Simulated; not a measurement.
# C₂H₄SZn: an energy map over two coordinates

A grid of calculations on C2H4SZn, SMILES [CH3][Zn][CH]=S, to see where the energy is lowest and how it rises around there.

Method: RKS CAM-B3LYP-D4/def2-SVP; program: unnamed code.

## 1. The system as given

SMILES `[CH3][Zn][CH]=S`, 8 atoms, charge 0, spin multiplicity 1.

Atoms are counted from 1 here; the program's logs count them from 0.

Bond lengths: C1–Zn2 1.940 Å, C1–H5 1.109 Å, C1–H6 1.109 Å, C1–H7 1.110 Å, Zn2–C3 1.950 Å, C3–S4 1.645 Å, C3–H8 1.115 Å. Angles: Zn2–C1–H5 111.1°, Zn2–C1–H6 111.3°, Zn2–C1–H7 110.7°, H5–C1–H6 107.9°, H5–C1–H7 107.8°, H6–C1–H7 107.9°, C1–Zn2–C3 173.3°, Zn2–C3–S4 113.6°, Zn2–C3–H8 128.5°, S4–C3–H8 117.9°.

As a file:

```xyz
8
charge 0, multiplicity 1
C    -0.8026    1.4152    0.5438
Zn    0.2681   -0.0616   -0.1161
C     1.1646   -1.6791   -0.7345
S     0.2621   -3.0420   -0.5505
H    -1.2479    1.9910   -0.2934
H    -0.1927    2.1143    1.1521
H    -1.6331    1.0448    1.1798
H     2.1814   -1.7825   -1.1811
```

This geometry comes from a loose relaxation at PBE in a small basis, which is not shown.

## 2. Geometry optimisation

input.yaml reads:

```yaml
crystal:
  periodic: [false, false, false]
  atoms:
    - { symbol: C, position_ang: [-0.802569, 1.415174, 0.543841] }
    - { symbol: Zn, position_ang: [0.268138, -0.0616, -0.116144] }
    - { symbol: C, position_ang: [1.164558, -1.679076, -0.734526] }
    - { symbol: S, position_ang: [0.262136, -3.042049, -0.550516] }
    - { symbol: H, position_ang: [-1.247877, 1.990952, -0.293429] }
    - { symbol: H, position_ang: [-0.192709, 2.114333, 1.152098] }
    - { symbol: H, position_ang: [-1.633117, 1.044767, 1.179798] }
    - { symbol: H, position_ang: [2.18143, -1.782521, -1.181133] }
basis:
  gaussian: { orbitals: def2-SVP }
hamiltonian:
  xc: { name: CAM-B3LYP }
  dispersion: d4
output:
  forces: true
relax:
  f_tol: 0.003
  max_steps: 120
```

The run is started by

```sh
> dft run input.yaml --threads 1 --pin off --max-ram 2560MiB --backend cpu --events-out ev --progress --plain --runs-dir out
```

Standard output (excerpt; [...] marks lines left out):

```text
Warning: RAYON_NUM_THREADS=1 ignored (pool sized by the plan → 1); use --threads N
[...]
Functional definition: CAM-B3LYP
[...]
1033 factors; integrals over basis functions are off by at most 2.9e-4 eV
294 factors; integrals over basis functions are off by at most 1.7e-6 eV
[...]
mean field -61383.12675322 eV, -2255.7883012032 hartree, gradient 8.2e-5 eV, S^2 0.000000; 0 other end points of the search recorded, 0 dependent functions left out
[...]
reference -61383.12687077 eV, -2255.7883055231 hartree; 31, 31 occupied and 66, 66 virtual orbitals, 1033 factors
relax step   1: F+E_penalty+E_count = -61383.25478606 eV  Δ(F+E_penalty+E_count) = +0.000e0 eV  max|allowed force component| = 6.218e-1 eV/Å  Δτ_max = 0.0000 Å  (29 SCF iters, accepted)
[...]
relax step   3: F+E_penalty+E_count = -61383.26066211 eV  Δ(F+E_penalty+E_count) = +6.942e-3 eV  max|allowed force component| = 2.860e-1 eV/Å  Δτ_max = 0.0505 Å  (37 SCF iters, rejected (line search))
[...]
relax step   5: F+E_penalty+E_count = -61383.27052311 eV  Δ(F+E_penalty+E_count) = -2.685e-4 eV  max|allowed force component| = 7.818e-2 eV/Å  Δτ_max = 0.0119 Å  (31 SCF iters, accepted)
[...]
relax step   7: F+E_penalty+E_count = -61383.27063249 eV  Δ(F+E_penalty+E_count) = +2.242e-5 eV  max|allowed force component| = 3.897e-2 eV/Å  Δτ_max = 0.0124 Å  (30 SCF iters, rejected (line search))
[...]
relax step  10: F+E_penalty+E_count = -61383.27076412 eV  Δ(F+E_penalty+E_count) = +4.818e-6 eV  max|allowed force component| = 1.018e-2 eV/Å  Δτ_max = 0.0042 Å  (31 SCF iters, rejected (line search))
[...]
relax step  11: F+E_penalty+E_count = -61383.27077376 eV  Δ(F+E_penalty+E_count) = -4.824e-6 eV  max|allowed force component| = 1.282e-3 eV/Å  Δτ_max = 0.0021 Å  (27 SCF iters, accepted)
1033 factors; integrals over basis functions are off by at most 2.7e-4 eV
294 factors; integrals over basis functions are off by at most 1.7e-6 eV
mean field -61383.14307971 eV, -2255.7889011905 hartree, gradient 5.4e-5 eV, S^2 0.000000; 1 other end points of the search recorded, 0 dependent functions left out
[...]
reference -61383.14319721 eV, -2255.7889055085 hartree; 31, 31 occupied and 66, 66 virtual orbitals, 1033 factors
Total energy: -61383.27089126 eV, -2255.7935981784 hartree
Atom 0 at    -0.799911     1.416462     0.542203 Å, force    -0.000165     0.000976     0.000112 eV/Å
Atom 1 at     0.228863    -0.082764    -0.109769 Å, force     0.000468    -0.001113    -0.000343 eV/Å
Atom 2 at     1.142670    -1.686629    -0.727126 Å, force    -0.001282     0.001176     0.000657 eV/Å
Atom 3 at     0.316348    -3.077230    -0.567583 Å, force     0.000706    -0.000058    -0.000119 eV/Å
Atom 4 at    -1.228151     1.998851    -0.288282 Å, force     0.000093    -0.000118    -0.000028 eV/Å
Atom 5 at    -0.179016     2.098764     1.143069 Å, force     0.000071    -0.000553    -0.000006 eV/Å
Atom 6 at    -1.633458     1.076706     1.176164 Å, force    -0.000174     0.000132     0.000019 eV/Å
Atom 7 at     2.152645    -1.744180    -1.168685 Å, force     0.000283    -0.000442    -0.000292 eV/Å
Dipole moment:     0.143005     0.399339    -0.005267 e Å
```

Run time: 48 s. Hardware: 1 thread of INTEL XEON PLATINUM 8581C at 2.10GHz (Emerald Rapids), shared host; peak memory 0.27 GiB.

The steps of the relaxation: (the energy doesn't fall at every step)

```csv
step,energy from step 1 (eV),largest force component (eV/Å)
1,0.0000,0.6218
2,-0.0128,0.2782
3,-0.0059,0.2861
4,-0.0155,0.1131
5,-0.0157,0.0782
6,-0.0159,0.0293
7,-0.0158,0.0390
8,-0.0159,0.0133
9,-0.0160,0.0062
10,-0.0160,0.0102
11,-0.0160,0.0013
```

Bond lengths before and after, largest changes first:

```csv
bond,before (Å),after (Å),change (Å)
C3–S4,1.645,1.625,-0.020
C3–H8,1.115,1.104,-0.012
C1–H7,1.110,1.101,-0.009
C1–H6,1.109,1.101,-0.008
C1–H5,1.109,1.101,-0.008
C1–Zn2,1.940,1.932,-0.008
Zn2–C3,1.950,1.946,-0.003
```

## 3. Plan of the scan

The axes are (1) angle C1–Zn2–C3 (carried through 180): 11 values from 140 to 220 °; (2) change of the bonds Zn2–C1, Zn2–C3, all alike: 11 values from −0.213 to 0.330 Å.

Nothing else is relaxed (all other coordinates rigid). Energies count from the relaxed molecule at the same level. Points are written as (first, second).

Below, 3 of the grid's runs; all are launched alike.

## 4. Grid point (140°, −0.213 Å)

input.yaml reads:

```yaml
crystal:
  periodic: [false, false, false]
  atoms:
    - { symbol: C, position_ang: [-1.034638, 0.86647, 0.565617] }
    - { symbol: Zn, position_ang: [0.228863, -0.082764, -0.109769] }
    - { symbol: C, position_ang: [0.588111, -1.734006, -0.495891] }
    - { symbol: S, position_ang: [-0.57751, -2.811745, -0.146836] }
    - { symbol: H, position_ang: [-1.589846, 1.407551, -0.216206] }
    - { symbol: H, position_ang: [-0.642004, 1.612778, 1.273395] }
    - { symbol: H, position_ang: [-1.754176, 0.235322, 1.109728] }
    - { symbol: H, position_ang: [1.517443, -2.120416, -0.949063] }
basis:
  gaussian: { orbitals: def2-SVP }
hamiltonian:
  xc: { name: CAM-B3LYP }
  dispersion: d4
output:
  forces: true
```

The run is started by

```sh
> dft run input.yaml --threads 1 --pin off --max-ram 2560MiB --backend cpu --events-out ev --progress --plain --runs-dir out
```

Standard output (excerpt; [...] marks lines left out):

```text
Warning: RAYON_NUM_THREADS=1 ignored (pool sized by the plan → 1); use --threads N
[...]
[... 1 set-up line as earlier in the session ...]
[...]
959 factors; integrals over basis functions are off by at most 9.7e-4 eV
235 factors; integrals over basis functions are off by at most 1.3e-5 eV
[...]
mean field -61381.70448765 eV, -2255.7360339076 hartree, gradient 3.1e-5 eV, S^2 0.000000; 0 other end points of the search recorded, 0 dependent functions left out
[...]
reference -61381.70459946 eV, -2255.7360380165 hartree; 31, 31 occupied and 66, 66 virtual orbitals, 959 factors
Total energy: -61381.85215349 eV, -2255.7414605270 hartree
Atom 0 at    -1.034638     0.866470     0.565617 Å, force    -3.134256     3.851968     1.941617 eV/Å
Atom 1 at     0.228863    -0.082764    -0.109769 Å, force     1.316229     0.725768    -0.459526 eV/Å
Atom 2 at     0.588111    -1.734006    -0.495891 Å, force     2.310853    -4.617757    -1.636301 eV/Å
Atom 3 at    -0.577510    -2.811745    -0.146836 Å, force    -0.015445     0.131268     0.025104 eV/Å
Atom 4 at    -1.589846     1.407551    -0.216206 Å, force    -0.157686     0.158654     0.131311 eV/Å
Atom 5 at    -0.642004     1.612778     1.273395 Å, force    -0.346074     0.225947     0.089480 eV/Å
Atom 6 at    -1.754176     0.235322     1.109728 Å, force     0.111093    -0.112364    -0.071019 eV/Å
Atom 7 at     1.517443    -2.120416    -0.949063 Å, force    -0.084712    -0.363484    -0.020665 eV/Å
Dipole moment:     0.377783     0.378124    -0.110044 e Å
```

Wall time 3.4 s (1 thread of INTEL XEON PLATINUM 8581C at 2.10GHz (Emerald Rapids), shared host); peak memory 0.23 GiB.

On the map this point reads 137 kJ/mol.

## 5. The run at (220°, −0.213 Å)

input.yaml reads:

```yaml
crystal:
  periodic: [false, false, false]
  atoms:
    - { symbol: C, position_ang: [-0.127316, 1.55437, 0.273053] }
    - { symbol: Zn, position_ang: [0.228863, -0.082764, -0.109769] }
    - { symbol: C, position_ang: [1.503252, -1.040178, -0.790976] }
    - { symbol: S, position_ang: [1.213048, -2.636406, -0.890306] }
    - { symbol: H, position_ang: [-0.391367, 2.12758, -0.629155] }
    - { symbol: H, position_ang: [0.733267, 2.052861, 0.745272] }
    - { symbol: H, position_ang: [-0.976468, 1.62033, 0.970714] }
    - { symbol: H, position_ang: [2.478832, -0.677824, -1.15878] }
basis:
  gaussian: { orbitals: def2-SVP }
hamiltonian:
  xc: { name: CAM-B3LYP }
  dispersion: d4
output:
  forces: true
```

The run is started by

```sh
> dft run input.yaml --threads 1 --pin off --max-ram 2560MiB --backend cpu --events-out ev --progress --plain --runs-dir out
```

Standard output (excerpt; [...] marks lines left out):

```text
Warning: RAYON_NUM_THREADS=1 ignored (pool sized by the plan → 1); use --threads N
[...]
[... 1 set-up line as earlier in the session ...]
[...]
958 factors; integrals over basis functions are off by at most 1.0e-3 eV
235 factors; integrals over basis functions are off by at most 1.5e-5 eV
[...]
mean field -61381.47643770 eV, -2255.7276532262 hartree, gradient 7.6e-5 eV, S^2 0.000000; 0 other end points of the search recorded, 0 dependent functions left out
[...]
reference -61381.47655300 eV, -2255.7276574636 hartree; 31, 31 occupied and 66, 66 virtual orbitals, 958 factors
Total energy: -61381.61453902 eV, -2255.7327283562 hartree
Atom 0 at    -0.127316     1.554370     0.273053 Å, force    -2.463775     4.549724     1.731596 eV/Å
Atom 1 at     0.228863    -0.082764    -0.109769 Å, force    -0.829519    -1.026226     0.203586 eV/Å
Atom 2 at     1.503252    -1.040178    -0.790976 Å, force     3.120461    -3.408153    -1.821414 eV/Å
Atom 3 at     1.213048    -2.636406    -0.890306 Å, force     0.142507    -0.658985    -0.153572 eV/Å
Atom 4 at    -0.391367     2.127580    -0.629155 Å, force    -0.043140     0.074235     0.013609 eV/Å
Atom 5 at     0.733267     2.052861     0.745272 Å, force     0.061383    -0.101677     0.003551 eV/Å
Atom 6 at    -0.976468     1.620330     0.970714 Å, force    -0.051314     0.593172     0.052774 eV/Å
Atom 7 at     2.478832    -0.677824    -1.158780 Å, force     0.063398    -0.022090    -0.030130 eV/Å
Dipole moment:    -0.180147     0.279877     0.115114 e Å
```

Wall time 3.7 s (1 thread of INTEL XEON PLATINUM 8581C at 2.10GHz (Emerald Rapids), shared host); peak memory 0.23 GiB.

On the map this point reads 160 kJ/mol.

## 6. The run at (172°, 0.004 Å)

input.yaml reads:

```yaml
crystal:
  periodic: [false, false, false]
  atoms:
    - { symbol: C, position_ang: [-0.843612, 1.384393, 0.556443] }
    - { symbol: Zn, position_ang: [0.228863, -0.082764, -0.109769] }
    - { symbol: C, position_ang: [1.099531, -1.720371, -0.713362] }
    - { symbol: S, position_ang: [0.237507, -3.086816, -0.535108] }
    - { symbol: H, position_ang: [-1.284106, 1.964696, -0.269078] }
    - { symbol: H, position_ang: [-0.243062, 2.07594, 1.167336] }
    - { symbol: H, position_ang: [-1.670157, 1.015636, 1.183326] }
    - { symbol: H, position_ang: [2.105933, -1.809499, -1.157825] }
basis:
  gaussian: { orbitals: def2-SVP }
hamiltonian:
  xc: { name: CAM-B3LYP }
  dispersion: d4
output:
  forces: true
```

The run is started by

```sh
> dft run input.yaml --threads 1 --pin off --max-ram 2560MiB --backend cpu --events-out ev --progress --plain --runs-dir out
```

Standard output (excerpt; [...] marks lines left out):

```text
Warning: RAYON_NUM_THREADS=1 ignored (pool sized by the plan → 1); use --threads N
[...]
[... 1 set-up line as earlier in the session ...]
[...]
959 factors; integrals over basis functions are off by at most 9.9e-4 eV
235 factors; integrals over basis functions are off by at most 1.5e-5 eV
[...]
mean field -61383.13948376 eV, -2255.7887690417 hartree, gradient 6.5e-5 eV, S^2 0.000000; 0 other end points of the search recorded, 0 dependent functions left out
[...]
reference -61383.13960121 eV, -2255.7887733580 hartree; 31, 31 occupied and 66, 66 virtual orbitals, 959 factors
Total energy: -61383.26750837 eV, -2255.7934738596 hartree
Atom 0 at    -0.843612     1.384393     0.556443 Å, force     0.083742     0.020515    -0.032802 eV/Å
Atom 1 at     0.228863    -0.082764    -0.109769 Å, force    -0.122784    -0.086026     0.040866 eV/Å
Atom 2 at     1.099531    -1.720371    -0.713362 Å, force     0.035861     0.050905    -0.008349 eV/Å
Atom 3 at     0.237507    -3.086816    -0.535108 Å, force     0.003676     0.034471     0.003495 eV/Å
Atom 4 at    -1.284106     1.964696    -0.269078 Å, force     0.000814     0.002064     0.001412 eV/Å
Atom 5 at    -0.243062     2.075940     1.167336 Å, force    -0.009729     0.007973     0.001014 eV/Å
Atom 6 at    -1.670157     1.015636     1.183326 Å, force     0.010114    -0.023355    -0.005334 eV/Å
Atom 7 at     2.105933    -1.809499    -1.157825 Å, force    -0.001694    -0.006548    -0.000301 eV/Å
Dipole moment:     0.169369     0.405073    -0.015745 e Å
```

Wall time 3.5 s (1 thread of INTEL XEON PLATINUM 8581C at 2.10GHz (Emerald Rapids), shared host); peak memory 0.23 GiB.

That is 0.33 kJ/mol from the zero.

## 7. The map

121 points were computed. Energies in kJ/mol, from the relaxed molecule at the same level:

```tsv
change of the bonds Zn2–C1, Zn2–C3, all alike (Å) ↓, angle C1–Zn2–C3 (carried through 180) (°) →	140	148	156	164	172	180	188	196	204	212	220
0.330	116	108	102	98	96	97	100	104	112	121	132
0.275	93	84	78	74	72	72	75	81	88	98	110
0.221	73	64	57	52	50	50	54	59	67	78	91
0.167	56	46	38	33	31	31	35	40	49	60	74
0.112	42	31	23	18	15	16	19	25	35	47	61
0.058	34	22	13	7	5	5	9	15	25	38	54
0.004	33	20	10	4	0	1	4	12	22	36	53
−0.050	39	26	15	8	4	4	8	16	28	42	60
−0.105	57	42	31	23	19	19	23	31	44	60	79
−0.159	89	72	59	51	46	46	51	60	73	90	111
−0.213	137	119	105	95	90	90	95	104	119	137	160
```

The largest force on an atom (eV/Å) at each point:

| change of the bonds Zn2–C1, Zn2–C3, all alike (Å) ↓, angle C1–Zn2–C3 (carried through 180) (°) → | 140 | 148 | 156 | 164 | 172 | 180 | 188 | 196 | 204 | 212 | 220 |
| --- | --- | --- | --- | --- | --- | --- | --- | --- | --- | --- | --- |
| 0.330 | 2.19 | 1.76 | 1.78 | 1.88 | 1.97 | 2.05 | 2.12 | 2.17 | 2.22 | 2.30 | 2.72 |
| 0.275 | 2.16 | 1.74 | 1.65 | 1.76 | 1.85 | 1.93 | 2.00 | 2.05 | 2.10 | 2.27 | 2.67 |
| 0.221 | 2.10 | 1.70 | 1.51 | 1.58 | 1.68 | 1.76 | 1.83 | 1.88 | 1.93 | 2.20 | 2.59 |
| 0.167 | 1.99 | 1.62 | 1.31 | 1.33 | 1.43 | 1.51 | 1.58 | 1.64 | 1.69 | 2.09 | 2.45 |
| 0.112 | 1.82 | 1.50 | 1.12 | 1.03 | 1.08 | 1.16 | 1.24 | 1.30 | 1.57 | 1.94 | 2.25 |
| 0.058 | 1.58 | 1.32 | 1.00 | 0.63 | 0.62 | 0.71 | 0.79 | 1.06 | 1.42 | 1.73 | 1.98 |
| 0.004 | 1.24 | 1.07 | 0.82 | 0.51 | 0.16 | 0.22 | 0.58 | 0.92 | 1.21 | 1.44 | 1.62 |
| −0.050 | 1.50 | 1.29 | 1.09 | 0.91 | 0.77 | 0.72 | 0.81 | 0.97 | 1.17 | 1.38 | 1.62 |
| −0.105 | 2.51 | 2.29 | 2.10 | 1.93 | 1.80 | 1.74 | 1.80 | 1.92 | 2.09 | 2.30 | 2.52 |
| −0.159 | 3.79 | 3.57 | 3.38 | 3.21 | 3.08 | 3.05 | 3.10 | 3.21 | 3.37 | 3.56 | 3.79 |
| −0.213 | 5.42 | 5.20 | 5.00 | 4.84 | 4.74 | 4.73 | 4.77 | 4.88 | 5.03 | 5.23 | 5.46 |

## 8. Results

| quantity | value |
| --- | --- |
| lowest point | (172°, 0.004 Å), 0.33 kJ/mol |
| highest computed point | (220°, −0.213 Å), 159 kJ/mol above the lowest |
| largest force on an atom (eV/Å) | 0.16 at (172°, 0.004 Å) to 5.46 at (220°, −0.213 Å); 0.16 at the lowest point |
| time for the whole task | 8.4 min on 1 thread, shared host |

In words: The lowest computed point is at (172°, 0.004 Å), 0.33 kJ/mol from the relaxed molecule at the same level. The grid is coarse, so the true minimum lies between grid points and may sit elsewhere than the lowest one. It is the only kind of minimum in the scanned range. The highest computed point, (220°, −0.213 Å), lies 159 kJ/mol above the lowest. Round the minimum the two coordinates are nearly uncoupled.
